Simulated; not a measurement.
# Zn3CdSe4: lattice vibrations and screening, part 3 of 3

This session takes Zn3CdSe4 and sets out to relax the cell, relax to small forces and stress and compute the phonons at Γ and, if it has a gap, its response to an electric field.

DFT PBEsol, scalar-relativistic, plane waves, PAW. Earlier steps stand in the parts before.

## (6) Linear response at Γ

input.yaml reads:

```yaml
crystal:
  lattice:
    - [5.7451934327, 0.0, 0.0]
    - [0.0, -5.7451934327, 0.0]
    - [0.0, 0.0, -5.7451934327]
  atoms:
    - { symbol: Cd, position: [0.0, 0.5, 0.5] }
    - { symbol: Zn, position: [0.5, 0.0, 0.5] }
    - { symbol: Zn, position: [0.5, 0.5, 0.0] }
    - { symbol: Zn, position: [0.0, 0.0, 0.0] }
    - { symbol: Se, position: [0.2612888752, 0.2387111248, 0.2387111248] }
    - { symbol: Se, position: [0.7387111248, 0.7612888752, 0.2387111248] }
    - { symbol: Se, position: [0.7387111248, 0.2387111248, 0.7612888752] }
    - { symbol: Se, position: [0.2612888752, 0.7612888752, 0.7612888752] }
basis:
  ecutwfc: 420
kpoints:
  mp_grid: { grid: [4, 4, 4] }
hamiltonian:
  xc: pbesol
scf:
  occupations: { method: fixed }
output:
  eigenvalues: true
phonons:
  method: dfpt
  dielectric: true
  rigid_motions: translations
  eigenvectors: true
```

The run is started by

```
$ dft run input.yaml --threads 2 --pin off --max-ram 5120MiB --backend cpu --events-out ev --progress --plain --runs-dir out
```

The program printed:

```text
Warning: RAYON_NUM_THREADS=2 ignored (pool sized by the plan → 2); use --threads N
Engine: dft, x86_64-unknown-linux-gnu
Pseudopotentials: kind: paw
Pseudopotential: Cd, paw, valence charge 20, recommended cutoff 420 eV (normal), Cd.paw
Pseudopotential: Zn, paw, valence charge 12, recommended cutoff 420 eV (normal), Zn.paw
Pseudopotential: Se, paw, valence charge 16, recommended cutoff 420 eV (normal), Se.paw
Functional definition: PBEsol
  exchange = pbesol_x
  correlation = pbesol_c
Crystal: 8 atoms, lattice volume = 189.633 Å³
Basis set: ecut = 420 eV, 3743 PW (Γ), exchange–correlation on 80×80×80 points (8 copies of the dense FFT grid, shifted against one another)
Bands: 72, of which v1, the nominal top of the filled ones, is band 60 counted from 1 (59 counted from 0)
Symmetry: 24 space group operations
k-points: 36 of 64 (irreducible under 1 space group operation, time reversal used)
Non-local potential: Cd, projectors of the file, l = 0: 3, l = 1: 2, l = 2: 2, l = 3: 1
Non-local potential: Zn, projectors of the file, l = 0: 2, l = 1: 2, l = 2: 3, l = 3: 1
Non-local potential: Se, projectors of the file, l = 0: 2, l = 1: 2, l = 2: 3, l = 3: 1
PAW form: soft (Blöchl's): semilocal exchange-correlation on the pseudo side does not see the compensation charge
PAW frozen core: Cd, regenerated for the run's functional, and the local potential with it (the file was generated under x = pbe(κ = 0.804, μ = 0.2195149727645171), c = pbe(β = 0.06672455060314922))
PAW frozen core: Zn, regenerated for the run's functional, and the local potential with it (the file was generated under x = pbe(κ = 0.804, μ = 0.2195149727645171), c = pbe(β = 0.06672455060314922))
PAW frozen core: Se, regenerated for the run's functional, and the local potential with it (the file was generated under x = pbe(κ = 0.804, μ = 0.2195149727645171), c = pbe(β = 0.06672455060314922))
PAW one-centre angular grid: Cd, 590 points (default); XC on 64 Gauss nodes
PAW one-centre angular grid: Zn, 590 points (default); XC on 64 Gauss nodes
PAW one-centre angular grid: Se, 590 points (default); XC on 64 Gauss nodes
Initial density: superposition of atomic densities (neutral atoms: chi_scale 0, normalization atom), corrected by the library's trained network
Initial wavefunctions: pseudopotential atomic-orbital guess
Functional: x = pbesol(κ = 0.804, μ = 0.12345679012345678), c = pbesol(β = 0.046)
SCF iter   1: F=—  HF=-39728.683773 eV  |F-HF|=—  |Δ(HF+E_count)|=         —  Δρ=3.91e-3  dr2=3.21e-2  ethr=1.77e-3  ⟨swp⟩=5.0  Hψ=7716  notcnv=0  defer=340
preconditioner: auto → Resta (q_TF=auto, 2.528 Å⁻¹)  ε∞=5.2  [insulator: Δε(μ)=0.947 eV  Ē_g=11.145 eV  n_scr=56 (ndim 8)  ℏωp=22.9 eV  f_vac=0.139  ε∞_Penn≈5.2]
SCF iter   2: F=—  HF=-39728.675945 eV  |F-HF|=—  |Δ(HF+E_count)|=   7.83e-3  Δρ=1.43e-3  dr2=6.48e-3  ethr=2.68e-5  ⟨swp⟩=2.1  Hψ=4320  notcnv=0  defer=357
SCF iter   3: F=—  HF=-39728.674892 eV  |F-HF|=—  |Δ(HF+E_count)|=   1.05e-3  Δρ=9.27e-4  dr2=1.70e-3  ethr=5.40e-6  ⟨swp⟩=2.0  Hψ=3390  notcnv=0  defer=357
SCF iter   4: F=—  HF=-39728.674690 eV  |F-HF|=—  |Δ(HF+E_count)|=   2.03e-4  Δρ=3.62e-4  dr2=2.53e-4  ethr=1.42e-6  ⟨swp⟩=2.0  Hψ=3421  notcnv=0  defer=357
SCF iter   5: F=—  HF=-39728.674779 eV  |F-HF|=—  |Δ(HF+E_count)|=   8.91e-5  Δρ=1.44e-4  dr2=5.00e-5  ethr=2.11e-7  ⟨swp⟩=2.0  Hψ=3646  notcnv=0  defer=275
SCF iter   6: F=—  HF=-39728.674819 eV  |F-HF|=—  |Δ(HF+E_count)|=   4.00e-5  Δρ=4.00e-5  dr2=2.78e-6  ethr=4.17e-8  ⟨swp⟩=2.0  Hψ=3603  notcnv=0  defer=249
SCF iter   7: F=—  HF=-39728.674839 eV  |F-HF|=—  |Δ(HF+E_count)|=   2.05e-5  Δρ=1.54e-5  dr2=3.61e-7  ethr=2.32e-9  ⟨swp⟩=2.0  Hψ=4503  notcnv=0  defer=249
SCF iter   8: F=—  HF=-39728.674840 eV  |F-HF|=—  |Δ(HF+E_count)|=   4.74e-7  Δρ=4.28e-6  dr2=2.92e-8  ethr=3.01e-10  ⟨swp⟩=2.0  Hψ=4476  notcnv=0  defer=249
SCF iter   9: F=—  HF=-39728.674840 eV  |F-HF|=—  |Δ(HF+E_count)|=   4.68e-8  Δρ=9.14e-7  dr2=1.68e-9  ethr=2.44e-11  ⟨swp⟩=2.0  Hψ=4467  notcnv=0  defer=249
SCF iter  10: F=—  HF=-39728.674840 eV  |F-HF|=—  |Δ(HF+E_count)|=  2.11e-10  Δρ=3.51e-7  dr2=3.19e-10  ethr=1.40e-12  ⟨swp⟩=2.0  Hψ=4467  notcnv=0  defer=249
SCF iter  11: F=-39728.674840 eV  HF=-39728.674840 eV  |F-HF|=7.28e-12  |Δ(HF+E_count)|=  2.26e-10  Δρ=1.16e-7  dr2=3.92e-11  ethr=1.00e-12  ⟨swp⟩=12.4  Hψ=16020  notcnv=0
SCF 1 converged in 11 iterations: F = -39728.674840 eV  dr2 = 3.92e-11
DFPT response loops at Γ: preconditioner auto → Resta (q_TF=auto, 2.528 Å⁻¹)  ε∞=7.8 (no band partly filled); β = 1.00, the filter's whole step (`scf.mixing.beta` (0.50) is not read by the response loops at its default; to damp them type it under 1.00, their step now; it binds the ground state too); Broyden in place of MSR1
── the response to a field inside a basis, on 10×10×10 k-points: an SCF that follows is theirs, and a resumed run solves both again ──
Bands: 61, of which v1, the nominal top of the filled ones, is band 60 counted from 1 (59 counted from 0)
k-points: 35
Initial density: handed on by an earlier stage of this run
Initial wavefunctions: pseudopotential atomic-orbital guess (no wavefunctions were taken with the density)
Eigensolver: Dense (35 Hₖ)
SCF iter   1: F=—  HF=-39727.920986 eV  |F-HF|=—  |Δ(HF+E_count)|=         —  Δρ=9.86e-4  dr2=9.00e-4  ethr=1.00e-1
preconditioner: auto → Resta (q_TF=auto, 2.528 Å⁻¹)  ε∞=7.6  [insulator: Δε(μ)=1.103 eV  Ē_g=8.891 eV  n_scr=56 (ndim 8)  ℏωp=22.9 eV  f_vac=0.127  ε∞_Penn≈7.6]
SCF iter   2: F=—  HF=-39727.920660 eV  |F-HF|=—  |Δ(HF+E_count)|=   3.26e-4  Δρ=4.11e-4  dr2=1.90e-4  ethr=7.50e-7
SCF iter   3: F=—  HF=-39727.920667 eV  |F-HF|=—  |Δ(HF+E_count)|=   7.60e-6  Δρ=2.11e-4  dr2=6.60e-5  ethr=1.58e-7
SCF iter   4: F=—  HF=-39727.920705 eV  |F-HF|=—  |Δ(HF+E_count)|=   3.80e-5  Δρ=7.56e-5  dr2=1.32e-5  ethr=5.50e-8
SCF iter   5: F=—  HF=-39727.920708 eV  |F-HF|=—  |Δ(HF+E_count)|=   2.93e-6  Δρ=2.36e-5  dr2=1.38e-6  ethr=1.10e-8
SCF iter   6: F=—  HF=-39727.920710 eV  |F-HF|=—  |Δ(HF+E_count)|=   1.75e-6  Δρ=8.38e-6  dr2=1.12e-7  ethr=1.15e-9
SCF iter   7: F=-39727.920710 eV  HF=-39727.920710 eV  |F-HF|=2.65e-8  |Δ(HF+E_count)|=   1.94e-8  Δρ=2.74e-6  dr2=1.16e-8  ethr=9.29e-11
SCF 1 converged in 7 iterations: F = -39727.920710 eV  dr2 = 1.16e-8
DFPT response loops at Γ: preconditioner auto → Resta (q_TF=auto, 2.528 Å⁻¹)  ε∞=7.4 (no band partly filled); β = 1.00, the filter's whole step (`scf.mixing.beta` (0.50) is not read by the response loops at its default; to damp them type it under 1.00, their step now; it binds the ground state too); Broyden in place of MSR1
WARN: field response: ε∞ stands inside a basis, on 10×10×10 points; the force constants stand on the 4×4×4 k-mesh, whose period is 8.08 times the interband length at k = (0.0000, 0.0000, 0.0000), direct gap 0.980 eV, under 14: take them and everything formed from them as unconverged, and compare with a denser kpoints.mp_grid
SCF converged after 11 iterations
Free energy (F): -39728.674840 eV
Harris-Foulkes:  -39728.674840 eV  (|F-HF|=7.28e-12)
Internal energy: -39728.674840 eV  (E = F + TS)
E sigma→0 (E₀):  -39728.674840 eV
Fermi energy:    7.073898 eV
--- Per-component energies (eV) ---
  E_band       = -2030.499841
  E_kinetic    = 1374.676201
  E_local      = -19448.597018  (includes V_loc(G=0)·N_el)
  E_nonlocal   = -487.774467
  E_hartree    = 9079.915721
  E_xc         = -995.862461
  E_vxc        = -771.090302  (∫ρ·V_xc dr)
  E_paw        = -16858.582539  (= ΣΔE_a)
  E_vpaw       = -857.542484  (= ΣTr[D̂ρ^β])
  E_aug_tail   = -0.003252  (compensation charges beyond the density's cutoff)
  E_ewald      = -12399.214850
  E_core_change = 6.767826  (= ΣΔE_core)
  E_smearing   = -0.000000  (= −TS)
  E_closure    = 0.000000  (closes the sum)
  Σ components = -39728.674840   (vs F -39728.674840, Δ=0.00e0)
--- Band table (eV; the first three rows and the last of 36) ---
  k-point 0: bands = ["-94.4845", "-55.5844", "-55.5844", "-55.5844", "-39.8118", "-39.8118", "-39.8116", "-39.8116", "-39.8116", "-39.8114", "-39.8114", "-39.8114", "-39.8019", "-39.8015", "-39.8015", "-39.8015", "-39.8009", "-39.8009", "-39.8009", "-39.8009", "-39.8009", "-39.8006", "-39.8006", "-39.8006", "-6.1212", "-5.1671", "-5.1671", "-5.1671", "-0.6317", "-0.6317", "-0.6317", "-0.6177", "-0.6177", "0.5479", "0.5921", "0.5921", "0.5921", "0.7057", "0.7057", "0.7339", "0.7339", "0.7339", "0.8952", "0.8952", "0.9087", "0.9974", "0.9974", "0.9974", "2.2105", "2.2105", "2.7494", "4.8723", "4.8723", "4.8723", "4.9526", "4.9526", "4.9526", "7.0739", "7.0739", "7.0739", "8.0538", "9.9729", "9.9729", "9.9729", "10.2635", "10.6885", "10.6885", "12.8933", "12.8933", "12.8933", "16.7995", "17.0267"]
  k-point 1: bands = ["-94.4845", "-55.5844", "-55.5844", "-55.5844", "-39.8118", "-39.8118", "-39.8116", "-39.8116", "-39.8116", "-39.8115", "-39.8114", "-39.8114", "-39.8019", "-39.8016", "-39.8015", "-39.8015", "-39.8009", "-39.8008", "-39.8008", "-39.8008", "-39.8008", "-39.8006", "-39.8006", "-39.8006", "-6.0015", "-5.3179", "-5.1660", "-5.1660", "-0.6892", "-0.6280", "-0.6280", "-0.6052", "-0.5929", "0.5590", "0.5952", "0.5952", "0.6316", "0.6729", "0.6978", "0.7019", "0.7019", "0.7758", "0.8692", "0.8902", "0.8935", "0.8964", "1.0462", "1.0462", "2.2237", "2.5327", "3.0840", "4.5999", "4.6334", "4.6334", "4.6481", "5.1858", "5.1858", "5.7546", "6.6913", "6.6913", "9.4882", "10.2124", "10.6817", "10.8075", "10.8075", "11.3386", "11.4313", "12.1344", "13.5295", "13.5295", "15.7297", "15.9411"]
  k-point 2: bands = ["-94.4845", "-55.5844", "-55.5844", "-55.5843", "-39.8117", "-39.8117", "-39.8117", "-39.8116", "-39.8116", "-39.8115", "-39.8114", "-39.8114", "-39.8018", "-39.8017", "-39.8015", "-39.8015", "-39.8009", "-39.8008", "-39.8008", "-39.8008", "-39.8008", "-39.8007", "-39.8006", "-39.8006", "-5.7607", "-5.5894", "-5.1649", "-5.1649", "-0.7347", "-0.6244", "-0.6244", "-0.5928", "-0.5761", "0.5619", "0.5982", "0.6067", "0.6067", "0.6642", "0.6642", "0.6950", "0.7386", "0.8190", "0.8425", "0.8430", "0.8524", "0.8949", "1.0951", "1.0951", "2.2390", "2.7035", "4.0823", "4.2359", "4.4062", "4.4062", "4.4384", "4.4403", "5.7207", "5.7207", "6.0297", "6.0297", "10.6582", "10.7764", "11.0075", "11.1355", "12.3456", "12.3456", "12.4723", "12.5878", "13.7662", "13.7662", "14.6005", "14.7066"]
  k-point 35: bands = ["-94.4845", "-55.5843", "-55.5843", "-55.5843", "-39.8116", "-39.8116", "-39.8116", "-39.8116", "-39.8116", "-39.8116", "-39.8115", "-39.8115", "-39.8017", "-39.8016", "-39.8016", "-39.8016", "-39.8009", "-39.8009", "-39.8008", "-39.8008", "-39.8008", "-39.8006", "-39.8006", "-39.8006", "-5.4214", "-5.4214", "-5.4214", "-5.3660", "-0.6296", "-0.6296", "-0.6296", "-0.5601", "-0.5601", "0.5684", "0.5684", "0.5684", "0.6640", "0.6640", "0.8405", "0.8405", "0.8405", "0.8803", "0.8803", "0.8803", "0.9491", "0.9491", "0.9491", "0.9903", "1.8821", "1.8821", "1.8821", "2.1627", "5.9771", "5.9771", "6.1769", "6.1769", "6.1769", "6.4174", "6.4174", "6.4174", "9.4281", "9.4281", "9.4281", "9.6393", "13.1684", "13.1684", "13.1684", "13.4835", "13.4835", "13.4835", "13.6634", "13.6634"]
--- Phonons (Γ-DFPT): 4 representative perturbations + reference, on 36 of 64 k-points (Σ response iterations 16) ---
  k mesh reduced under 1 symmetry operation, with k and −k counted as one. Each operation leaves every solved perturbation unchanged. A smaller set is not considered because the run solves the response to a homogeneous field
  ASR residual: 8.414e-5 → 0.000e0 eV/Å²; symmetrization residual: 6.578e-5 eV/Å²
  ASR residual per site (eV/Å²): 2.28e-5 8.41e-5 8.41e-5 8.41e-5 8.28e-5 8.28e-5 8.28e-5 8.28e-5
  Γ frequencies (cm⁻¹): 0.00 0.00 0.00 52.53 52.53 52.53 66.59 66.59 66.59 179.69 179.69 179.69 184.61 184.61 191.02 197.50 197.50 197.50 199.90 199.90 199.90 210.31 210.31 210.31
  ε∞ (high-frequency dielectric tensor):
        7.650428     0.000000     0.000000
        0.000000     7.650428    -0.000000
        0.000000    -0.000000     7.650428
  ε⁰ (static dielectric tensor: ions relaxed, cell fixed):
       10.746132     0.000000    -0.000000
        0.000000    10.746132    -0.000000
       -0.000000    -0.000000    10.746132
  ε⁰ − ε∞ (ionic part):
        3.095703     0.000000    -0.000000
        0.000000     3.095703    -0.000000
       -0.000000    -0.000000     3.095703
  softest optical mode at Γ: 52.53 cm⁻¹; the repairs (sum rule, projections) moved no ω² at Γ by more than (2.68 cm⁻¹)²
  Born effective charges Z* (e; rows j = field, columns β = displacement):
    site 0:
         2.15201   -0.00000   -0.00000
         0.00000    2.15201    0.00000
        -0.00000   -0.00000    2.15201
    site 1:
         1.95721   -0.00000   -0.00000
        -0.00000    1.95721   -0.00000
        -0.00000   -0.00000    2.26684
    site 2:
         1.95721    0.00000   -0.00000
        -0.00000    2.26684   -0.00000
         0.00000   -0.00000    1.95721
    site 3:
         2.26684    0.00000    0.00000
        -0.00000    1.95721   -0.00000
         0.00000   -0.00000    1.95721
    site 4:
        -2.08332    0.06728    0.06728
         0.06728   -2.08332    0.06728
         0.06728    0.06728   -2.08332
    site 5:
        -2.08332    0.06728   -0.06728
         0.06728   -2.08332   -0.06728
        -0.06728   -0.06728   -2.08332
    site 6:
        -2.08332   -0.06728    0.06728
        -0.06728   -2.08332   -0.06728
         0.06728   -0.06728   -2.08332
    site 7:
        -2.08332   -0.06728   -0.06728
        -0.06728   -2.08332    0.06728
        -0.06728    0.06728   -2.08332
  Z* charge neutrality: 1.060e-2 e pre-enforcement
  solved inside a basis spanned on kpoints, on 10×10×10 k-points transformed towards the longest dipole: ε∞ is read to err by 5.5e-2, Z* by 3.3e-2 e (field_mesh: kpoints solves on kpoints); Z* is corrected for what the basis lacks
  optical modes at Γ without the LO–TO term, one row a degenerate level:
      ω (cm⁻¹)  modes    IR ((D/Å)²/amu)
         52.53      3             0.0270
         66.59      3             0.0000
        179.69      3             4.3785
        184.61      2             0.0000
        191.02      1             0.0000
        197.50      3            21.2758
        199.90      3             0.0000
        210.31      3             5.9675
  optical modes at Γ + LO–TO along q̂ = [1.0000, 0.0000, 0.0000]:
      ω (cm⁻¹)  modes    IR ((D/Å)²/amu)
         52.53      2             0.0180
         52.62      1             0.0044
         66.59      3             0.0000
        179.69      2             2.9190
        181.67      1             0.1512
        184.61      2             0.0000
        191.02      1             0.0000
        197.50      2            14.1839
        199.90      3             0.0000
        206.78      1             0.3226
        210.31      2             3.9783
        235.08      1            10.0715
  optical modes at Γ + LO–TO along q̂ = [0.0000, 1.0000, 0.0000]:
      ω (cm⁻¹)  modes    IR ((D/Å)²/amu)
         52.53      2             0.0180
         52.62      1             0.0044
         66.59      3             0.0000
        179.69      2             2.9190
        181.67      1             0.1512
        184.61      2             0.0000
        191.02      1             0.0000
        197.50      2            14.1839
        199.90      3             0.0000
        206.78      1             0.3226
        210.31      2             3.9783
        235.08      1            10.0715
  optical modes at Γ + LO–TO along q̂ = [0.0000, 0.0000, 1.0000]:
      ω (cm⁻¹)  modes    IR ((D/Å)²/amu)
         52.53      2             0.0180
         52.62      1             0.0044
         66.59      3             0.0000
        179.69      2             2.9190
        181.67      1             0.1512
        184.61      2             0.0000
        191.02      1             0.0000
        197.50      2            14.1839
        199.90      3             0.0000
        206.78      1             0.3226
        210.31      2             3.9783
        235.08      1            10.0715
```

It took 9.5 min on 2 threads of Intel Xeon at 2.50GHz (Skylake/Cascade Lake), shared host; peak memory 2.2 GiB.

The optical modes at Γ, the three translations left out and without the macroscopic field of LO modes (i: imaginary):

| cm⁻¹ | meV | modes | IR intensity ((D/Å)²/amu) |
| --- | --- | --- | --- |
| 53 | 6.5 | 3 | 0.03 |
| 67 | 8.3 | 3 | 0.00 |
| 180 | 22.3 | 3 | 4.38 |
| 185 | 22.9 | 2 | 0.00 |
| 191 | 23.7 | 1 | 0.00 |
| 198 | 24.5 | 3 | 21.28 |
| 200 | 24.8 | 3 | 0.00 |
| 210 | 26.1 | 3 | 5.97 |

Displacements in the lowest optical mode (53 cm⁻¹), eigenvector over the root of the mass, scaled so that the longest move is 1. It is one member of a degenerate level, so its direction within the level is arbitrary.

```csv
atom,x,y,z
Cd1,-0.33,-0.79,-0.52
Zn2,0.04,0.09,0.53
Zn3,0.04,0.81,0.06
Zn4,0.34,0.09,0.06
Se5,-0.47,-0.26,-0.38
Se6,-0.07,0.14,0.48
Se7,0.13,0.40,0.22
Se8,0.53,0.00,-0.13
```

Displacements in the highest mode (210 cm⁻¹), eigenvector over the root of the mass, scaled so that the longest move is 1. It is one member of a degenerate level, so its direction within the level is arbitrary.

| atom | x | y | z |
| --- | --- | --- | --- |
| Cd1 | -0.03 | -0.08 | -0.23 |
| Zn2 | 0.01 | 0.04 | 1.00 |
| Zn3 | 0.01 | 0.34 | 0.11 |
| Zn4 | 0.13 | 0.04 | 0.11 |
| Se5 | 0.47 | 0.36 | 0.00 |
| Se6 | -0.27 | -0.38 | -0.34 |
| Se7 | 0.22 | -0.47 | -0.25 |
| Se8 | -0.52 | 0.27 | -0.09 |

Born effective charges (e), diagonal parts, one row a distinct site:

```csv
atom,Z*xx,Z*yy,Z*zz,mean
Cd1,2.15,2.15,2.15,2.15
Zn2,1.96,1.96,2.27,2.06
Se5,-2.08,-2.08,-2.08,-2.08
```

Each polar mode adds Δε = (4.92064×10⁷/V)·S/ν² along x (S its oscillator strength in e²/amu, ν in cm⁻¹, V = 189.63 Å³):

```csv
ν (cm⁻¹),S_xx,Δε
52.5,0.0004,0.04
179.7,0.0633,0.51
197.5,0.3074,2.04
210.3,0.0862,0.51
```

The sum is 3.10; with ε∞,xx = 7.65 that makes 10.75, and the run's static tensor has 10.75.

## (7) Results

This closing draws on all 3 parts. Changes of volume or cell count from the first structure of part 1.

| quantity | value |
| --- | --- |
| relaxed cell | a = 5.745 Å, b = 5.745 Å, c = 5.745 Å, α = 90.00°, β = 90.00°, γ = 90.00° |
| space group (0.01 Å) | P-43m (No. 215) |
| volume | 23.70 Å³/atom |
| formation energy (elements from runs with the same settings, not shown) | -0.64 eV/atom |
| optical modes at Γ (without the LO field) | 53 to 210 cm⁻¹ |
| ε∞, principal values | 7.65 |
| ε0 with the ions free | 10.7 |
| mean Born charges | Cd +2.15, Zn +2.06, Se -2.08 e |
| LO modes for q along x | 182, 207, 235 cm⁻¹ |

The cell shrank by 2.1 % in volume on relaxing. All optical modes at Γ are real, so no distortion that keeps the cell lowers the energy to second order; that says nothing of other wave vectors. Of the static screening, 29 % comes from the ions' motion, most of it from the mode at 198 cm⁻¹. By the run's own warning the mesh is too coarse for the force constants and what follows from them.
